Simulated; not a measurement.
# Zn2CdSe3: a trial structure relaxed

The task: take a trial cell of Zn2CdSe3 to zero force and stress.

Program: an electronic-structure code. Level of theory: DFT PBE, scalar-relativistic, plane waves, PAW. These are calculated values, not measurements.

## 1. The structure to begin with

Symmetry: P6/mmm, No. 191, hexagonal system. Conventional cell: a = 4.100 Å, b = 4.100 Å, c = 9.967 Å, α = 90.00°, β = 90.00°, γ = 120.00°. Around Zn (site symmetry -6m2) lie 3 Se at 2.37 Å and 3 Zn at 2.37 Å. Cd (site symmetry 6/mmm) is surrounded by 2 Se at 2.04 Å. Se (site symmetry 6/mmm) is surrounded by 6 Zn at 2.37 Å. Around Se (site symmetry 6mm) lie 1 Cd at 2.04 Å.

Coordinates:

```
CELL_PARAMETERS angstrom
4.09951 0.00000 0.00000
-2.04976 3.55028 0.00000
0.00000 0.00000 9.96698
ATOMIC_POSITIONS crystal
Zn 0.33333 0.66667 0.50000
Zn 0.66667 0.33333 0.50000
Cd 0.00000 0.00000 0.00000
Se 0.00000 0.00000 0.50000
Se 0.00000 0.00000 0.20476
Se 0.00000 0.00000 0.79524
```

The cell is invented: random cell by space group and Wyckoff sites (P6/mmm, No. 191). The dimensions are guesses.

## 2. A first look at the guess

File input.yaml:

```yaml
crystal:
  lattice:
    - [4.0995134, 0.0, 0.0]
    - [-2.0497567, 3.55028275, 0.0]
    - [0.0, 0.0, 9.96697725]
  atoms:
    - { symbol: Zn, position: [0.33333333, 0.66666667, 0.5] }
    - { symbol: Zn, position: [0.66666667, 0.33333333, 0.5] }
    - { symbol: Cd, position: [0.0, 0.0, 0.0] }
    - { symbol: Se, position: [0.0, 0.0, 0.5] }
    - { symbol: Se, position: [0.0, 0.0, 0.20476225] }
    - { symbol: Se, position: [0.0, 0.0, 0.79523775] }
basis:
  ecutwfc: 420
kpoints:
  mp_grid: { grid: [6, 6, 2] }
hamiltonian:
  xc: pbe
scf:
  occupations: { method: gaussian, width: 0.1 }
  lower_state_search: "off"
output:
  forces: true
  stress: true
  eigenvalues: true
```

Started as:

```
> dft run input.yaml --threads 1 --pin off --max-ram 2560MiB --backend cpu --events-out ev --progress --plain --runs-dir out
```

Output (excerpt; [...] marks lines left out):

```text
Warning: RAYON_NUM_THREADS=1 ignored (pool sized by the plan → 1); use --threads N
[...]
Pseudopotentials: kind: paw
Pseudopotential: Zn, paw, valence charge 12, recommended cutoff 420 eV (normal), Zn.paw
Pseudopotential: Cd, paw, valence charge 20, recommended cutoff 420 eV (normal), Cd.paw
Pseudopotential: Se, paw, valence charge 16, recommended cutoff 420 eV (normal), Se.paw
Functional definition: PBE
[...]
Crystal: 6 atoms, lattice volume = 145.064 Å³
Basis set: ecut = 420 eV, 2805 PW (Γ), exchange–correlation on 60×60×144 points (8 copies of the dense FFT grid, shifted against one another)
Bands: 56, of which v1, the nominal top of the filled ones, is band 46 counted from 1 (45 counted from 0)
[...]
SCF converged after 11 iterations
Free energy (F): -31292.511040 eV
[...]
E sigma→0 (E₀):  -31292.490952 eV
Entropy (-TS):   -0.040177 eV (-6.696 meV/atom)
Fermi energy:    7.712891 eV
[...]
--- Forces (eV/Å), atoms counted from 1 ---
  atom   1  Zn     0.00000000    -0.00000000     0.00000000
  atom   2  Zn     0.00000000     0.00000000     0.00000000
  atom   3  Cd     0.00000000     0.00000000     0.00000000
  atom   4  Se     0.00000000    -0.00000000     0.00000000
  atom   5  Se     0.00000000     0.00000000     9.09315137
  atom   6  Se     0.00000000    -0.00000000    -9.09315137
[...]
--- Stress (GPa, compression-positive) ---
       18.969200       0.000000       0.000000
        0.000000      18.969200       0.000000
        0.000000       0.000000      46.432765
  P = ⅓ Tr σ = 28.1237 GPa (281.237 kbar)
--- Band table (eV; the first three rows and the last of 14) ---
[...]
```

Run time: 8.4 s. Hardware: 1 thread of Arm Neoverse V1, shared host; peak memory 0.45 GiB.

From the probe: pressure 28.1 GPa, largest force 9.09 eV/Å, gap on this mesh none (metal). A guess like this is first relaxed loosely on the coarse mesh.

(Part 1 of 3 ends here.)
